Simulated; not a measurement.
# BH4SSb: vertical energies of changing the electron count in Python

The task is vertical energies of changing the electron count, for BH4SSb. SMILES: S[BH][SbH2].

Program: an electronic-structure code, driven from Python. Level of theory: r2SCAN/def2-SVPD. These are calculated values, not measurements.

**1. The structure**

Bond lengths: S1–B2 1.866 Å, B2–Sb3 2.211 Å, S1–H4 1.429 Å, B2–H5 1.194 Å, Sb3–H6 1.774 Å, Sb3–H7 1.810 Å. Angles: S1–B2–Sb3 119.0°, S1–B2–H5 120.3°, Sb3–B2–H5 120.7°, B2–S1–H4 88.0°, B2–Sb3–H6 92.3°, B2–Sb3–H7 92.0°, H6–Sb3–H7 92.3°.

bh4ssb.xyz, read by the script:

```xyz
7

S    -1.52580   -1.43590   -0.88840
B    -0.12890   -0.23230   -0.60190
Sb    0.69940   -0.01930    1.43740
H    -2.43450   -0.36410   -0.63080
H     0.32600    0.39070   -1.51280
H     0.72610    1.75060    1.32020
H     2.39900   -0.15770    0.83070
```

**2. Script**

Input file run_ip.py:

```python
'''Removing and adding an electron on BH4SSb at fixed geometry.'''

import dft as az

BASIS_SET = 'def2-SVPD'
FUNCTIONAL = 'r2scan'


def energy_of(molecule, charge=0, unpaired=0):
    calc = (
        molecule.calculation()
        .basis(gaussian=BASIS_SET)
        .functional(FUNCTIONAL)
    )
    if charge:
        calc = calc.charge(charge)
    if unpaired:
        calc = calc.spin('collinear', total=unpaired)
    return calc.run(threads=1, backend='cpu').report['free_energy_ev']


def main() -> None:
    geometry = az.Crystal.molecule_from_extxyz('bh4ssb.xyz')

    # total-energy differences at one geometry
    parent = energy_of(geometry, 0, 0)
    cation = energy_of(geometry, 1, 1)
    print(f'E(N)   = {parent:.5f} eV')
    print(f'E(N-1) = {cation:.5f} eV  (1 unpaired)')
    print(f'vertical ionisation energy {cation - parent:.3f} eV')
    anion = energy_of(geometry, -1, 1)
    print(f'E(N+1) = {anion:.5f} eV  (1 unpaired)')
    print(f'vertical electron affinity {parent - anion:.3f} eV' + ('' if anion < parent else ' (unbound in this basis)'))
    print(f'fundamental gap IP - EA = {cation + anion - 2 * parent:.3f} eV')


if __name__ == '__main__':
    main()
```

**3. The input behind the calls**

The engine receives this input (first run):

```yaml
crystal:
  periodic: [false, false, false]
  atoms:
    - { symbol: S, position_ang: [-1.5258, -1.4359, -0.8884] }
    - { symbol: B, position_ang: [-0.1289, -0.2323, -0.6019] }
    - { symbol: Sb, position_ang: [0.6994, -0.0193, 1.4374] }
    - { symbol: H, position_ang: [-2.4345, -0.3641, -0.6308] }
    - { symbol: H, position_ang: [0.326, 0.3907, -1.5128] }
    - { symbol: H, position_ang: [0.7261, 1.7506, 1.3202] }
    - { symbol: H, position_ang: [2.399, -0.1577, 0.8307] }
basis:
  gaussian:
    orbitals: def2-SVPD
hamiltonian:
  xc: r2scan
```

**4. The run**

Launch:

```console
$ python run_ip.py
```

The log of the run:

```text
E(N)   = -18110.75714 eV
E(N-1) = -18102.26429 eV  (1 unpaired)
vertical ionisation energy 8.493 eV
E(N+1) = -18112.04417 eV  (1 unpaired)
vertical electron affinity 1.287 eV
fundamental gap IP - EA = 7.206 eV
```

It took 40 s on 1 thread of Arm Neoverse V2, shared host; peak memory 0.28 GiB.

**5. Inputs of later runs**

The engine's inputs for the other runs:

Run 2, against run 1:

```diff
@@ -15,0 +16,4 @@
+magnetization:
+  spin_polarized: true
+  initial_magnetization: 1.0
+total_charge: 1.0
```

Run 3, against run 1:

```diff
@@ -15,0 +16,4 @@
+magnetization:
+  spin_polarized: true
+  initial_magnetization: 1.0
+total_charge: -1.0
```

**6. The runs side by side**

The 3 runs, in the order started:

```
run             system  unpaired or total moment  energy (eV)  <S²>  SCF cycles  CPU time (s)
  1             BH4SSb                   not set  -18110.7571  0.00          16             6
  2  BH4SSb, charge +1                         1  -18102.2643  0.75          28            17
  3  BH4SSb, charge -1                         1  -18112.0442  0.76          20            16
```

Totals carry meaning only in balanced differences at one level of theory.

**7. Summary of results**

| quantity | value |
| --- | --- |
| vertical ionisation energy | 8.493 eV |
| vertical electron affinity | 1.287 eV |
| runs compared | 3 |

In words: The ionisation energy is a difference of two total energies at the neutral geometry. The anion lies below the neutral molecule at this geometry. At this unrelaxed geometry removing an electron costs 8.49 eV and adding one releases 1.29 eV. What to keep in mind:
- The geometry is a force-field or estimated start, not a minimum of this method, and the basis set is short of its limit. All parts are taken at fixed geometry, without zero-point energy. At an unrelaxed start these energies can be a whole eV from those at the minimum, and a small affinity can change sign.
- def2 sets replace the cores of elements past krypton by effective core potentials.
